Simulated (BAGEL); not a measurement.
# C2H4SSi (SMILES SC1=C[SiH2]1): HF/def2-SVP (density fitting with qzvpp-jkfit)

What is the vertical ionisation energy of C2H4SSi at HF/def2-SVP (density fitting with qzvpp-jkfit)? 

The calculation is run with BAGEL 1.2.2.

## (1) The molecule

C2H4SSi: 8 atoms, total charge 0, spin state singlet. As SMILES, `SC1=C[SiH2]1`. The shape is that of a PBE0-D4/def2-TZVP optimisation. This is one conformer, not always the lowest.

Bond lengths: S1–C2 1.718 Å, C2–C3 1.338 Å, C2–Si4 1.814 Å, C3–Si4 1.798 Å, S1–H5 1.342 Å, C3–H6 1.081 Å, Si4–H7 1.483 Å, Si4–H8 1.483 Å. Some angles: S1–C2–C3 135.6°, S1–C2–Si4 156.7°, C3–C2–Si4 67.6°, C2–C3–Si4 68.9°, C2–Si4–C3 43.5°, C2–S1–H5 97.3°, C2–C3–H6 136.2°, Si4–C3–H6 154.9°, C2–Si4–H7 120.9°, C2–Si4–H8 120.9°.

## (2) A single-point energy at HF/def2-SVP (density fitting with qzvpp-jkfit)

File job.json:

```json
{ "bagel" : [

{
  "title" : "molecule",
  "basis" : "svp",
  "df_basis" : "qzvpp-jkfit",
  "angstrom" : true,
  "geometry" : [
    { "atom" : "S", "xyz" : [   -0.593900,    2.188800,    0.194600 ] },
    { "atom" : "C", "xyz" : [   -0.070400,    0.552600,    0.194400 ] },
    { "atom" : "C", "xyz" : [    0.593100,   -0.239600,    1.044100 ] },
    { "atom" : "Si", "xyz" : [    0.152600,   -1.126000,   -0.456500 ] },
    { "atom" : "H", "xyz" : [   -1.174900,    2.181300,   -1.014900 ] },
    { "atom" : "H", "xyz" : [    1.033500,   -0.135100,    2.026300 ] },
    { "atom" : "H", "xyz" : [    1.135300,   -1.400600,   -1.532900 ] },
    { "atom" : "H", "xyz" : [   -0.983100,   -2.078400,   -0.510800 ] }
  ]
},
{
  "title" : "hf"
},
{
  "title" : "print",
  "file" : "orbitals.molden",
  "orbitals" : true
}

]}
```

Started as:

```console
$ BAGEL_NUM_THREADS=1 BAGEL job.json > job.out
```

Standard output:

```text
* using 1 threads per process

  ===============================================================
  ===============================================================

  *** Geometry ***

  { "atom" : "S", "xyz" : [     -1.122308,      4.136233,      0.367741 ] },
  { "atom" : "C", "xyz" : [     -0.133037,      1.044263,      0.367363 ] },
  { "atom" : "C", "xyz" : [      1.120797,     -0.452778,      1.973063 ] },
  { "atom" : "Si", "xyz" : [      0.288372,     -2.127832,     -0.862660 ] },
  { "atom" : "H", "xyz" : [     -2.220239,      4.122060,     -1.917883 ] },
  { "atom" : "H", "xyz" : [      1.953032,     -0.255302,      3.829152 ] },
  { "atom" : "H", "xyz" : [      2.145406,     -2.646750,     -2.896761 ] },
  { "atom" : "H", "xyz" : [     -1.857790,     -3.927607,     -0.965272 ] },

  Number of auxiliary basis functions:      478

  Since a DF basis is specified, we compute 2- and 3-index integrals:
    o Being stored without compression. Storage requirement is 0.027 GB

  Number of basis functions:       84
  Number of electrons      :       46

    * METHOD: MOLECULE                             0.19

  *** RHF ***

  === Nuclear Repulsion ===
   184.5020041875

      * DIIS with orbital gradients will be used.

  === RHF iteration (svp) ===
      0       -764.05005795          0.01317381           0.06
      1       -764.14316606          0.00783030           0.05
      2       -764.17247106          0.00135872           0.05
      3       -764.17462366          0.00025023           0.06
      4       -764.17470947          0.00010154           0.05
      5       -764.17472746          0.00004973           0.05
      6       -764.17473081          0.00001913           0.05
      7       -764.17473133          0.00000738           0.05
      8       -764.17473143          0.00000294           0.06
      9       -764.17473145          0.00000104           0.05
     10       -764.17473145          0.00000036           0.05
     11       -764.17473145          0.00000011           0.05
     12       -764.17473145          0.00000005           0.05
     13       -764.17473145          0.00000002           0.05
     14       -764.17473145          0.00000001           0.06
    * SCF iteration converged.

    * Permanent dipole moment:
           (    0.080746,     0.271722,     0.347509) a.u.

    * METHOD: HF                                   0.95

    * METHOD: PRINT                                0.01

  ===============================================================
```

Wall time 1.3 s (1 thread of Arm Neoverse V2, shared host).

## (3) The doublet cation, same level

File input.json:

```json
{ "bagel": [

{
  "title": "molecule",
  "basis": "svp",
  "df_basis": "qzvpp-jkfit",
  "angstrom": true,
  "geometry": [
    { "atom": "S", "xyz": [   -0.593900,    2.188800,    0.194600 ] },
    { "atom": "C", "xyz": [   -0.070400,    0.552600,    0.194400 ] },
    { "atom": "C", "xyz": [    0.593100,   -0.239600,    1.044100 ] },
    { "atom": "Si", "xyz": [    0.152600,   -1.126000,   -0.456500 ] },
    { "atom": "H", "xyz": [   -1.174900,    2.181300,   -1.014900 ] },
    { "atom": "H", "xyz": [    1.033500,   -0.135100,    2.026300 ] },
    { "atom": "H", "xyz": [    1.135300,   -1.400600,   -1.532900 ] },
    { "atom": "H", "xyz": [   -0.983100,   -2.078400,   -0.510800 ] }
  ]
},
{ "title": "uhf", "charge": 1, "nopen": 1 },
{ "title": "print", "file": "orbitals.molden", "orbitals": true }

]}
```

Started as:

```console
$ BAGEL_NUM_THREADS=1 BAGEL input.json > input.out
```

Standard output:

```text
* using 1 threads per process

  ===============================================================
  ===============================================================

  *** Geometry ***

  { "atom" : "S", "xyz" : [     -1.122308,      4.136233,      0.367741 ] },
  { "atom" : "C", "xyz" : [     -0.133037,      1.044263,      0.367363 ] },
  { "atom" : "C", "xyz" : [      1.120797,     -0.452778,      1.973063 ] },
  { "atom" : "Si", "xyz" : [      0.288372,     -2.127832,     -0.862660 ] },
  { "atom" : "H", "xyz" : [     -2.220239,      4.122060,     -1.917883 ] },
  { "atom" : "H", "xyz" : [      1.953032,     -0.255302,      3.829152 ] },
  { "atom" : "H", "xyz" : [      2.145406,     -2.646750,     -2.896761 ] },
  { "atom" : "H", "xyz" : [     -1.857790,     -3.927607,     -0.965272 ] },

  Number of auxiliary basis functions:      478

  Since a DF basis is specified, we compute 2- and 3-index integrals:
    o Being stored without compression. Storage requirement is 0.027 GB

  Number of basis functions:       84
  Number of electrons      :       46

    * METHOD: MOLECULE                             0.19

  *** Open-shell HF ***

  === Nuclear Repulsion ===
   184.5020041875

      * DIIS with orbital gradients will be used.

  === UHF iteration (svp) ===
      0       -763.75761983          0.02281345           0.11
      1       -763.85342252          0.01196260           0.11
      2       -763.87201305          0.00692307           0.11
      3       -763.87959958          0.00116912           0.11
      4       -763.88126000          0.00046079           0.11
      5       -763.88164305          0.00034562           0.11
      6       -763.88196273          0.00030588           0.12
      7       -763.88225824          0.00023946           0.11
      8       -763.88252309          0.00009122           0.12
      9       -763.88253634          0.00003442           0.12
     10       -763.88253709          0.00002246           0.12
     11       -763.88254017          0.00001804           0.11
     12       -763.88254113          0.00000924           0.11
     13       -763.88254136          0.00000543           0.11
     14       -763.88254143          0.00000200           0.11
     15       -763.88254145          0.00000069           0.11
     16       -763.88254145          0.00000021           0.11
     17       -763.88254145          0.00000012           0.11
     18       -763.88254145          0.00000008           0.12
     19       -763.88254145          0.00000005           0.11
     20       -763.88254145          0.00000002           0.11
     21       -763.88254145          0.00000001           0.12
     22       -763.88254145          0.00000001           0.11
     23       -763.88254145          0.00000001           0.12
    * SCF iteration converged.

    * S^2 (UHF) is 0.8585

    * Permanent dipole moment:
           (    0.276555,    -0.557112,     0.203685) a.u.

    * METHOD: UHF                                  2.87

    * METHOD: PRINT                                0.01

  ===============================================================
```

It took 3.3 s on 1 thread of Arm Neoverse V2, shared host.

## (4) Outcome

Level: HF/def2-SVP (density fitting with qzvpp-jkfit).

```
                                          quantity          value
                     singlet C2H4SSi: total energy  -764.17473 Eh
                    singlet C2H4SSi: dipole moment         1.14 D
                      singlet C2H4SSi: HOMO energy       -9.14 eV
                      singlet C2H4SSi: LUMO energy        3.42 eV
                    singlet C2H4SSi: HOMO–LUMO gap       12.57 eV
                      doublet cation: total energy  -763.88254 Eh
                              doublet cation: ⟨S²⟩          0.859
vertical ionisation energy (to the doublet cation)       7.951 eV
```

The vertical ionisation energy comes to 7.95 eV (767 kJ/mol). The negative HOMO energy of the first species, 9.14 eV, lies 1.19 eV above that difference. ⟨S²⟩ (doublet cation) is 0.86 where a pure doublet has 0.75: the reference is spin-contaminated.
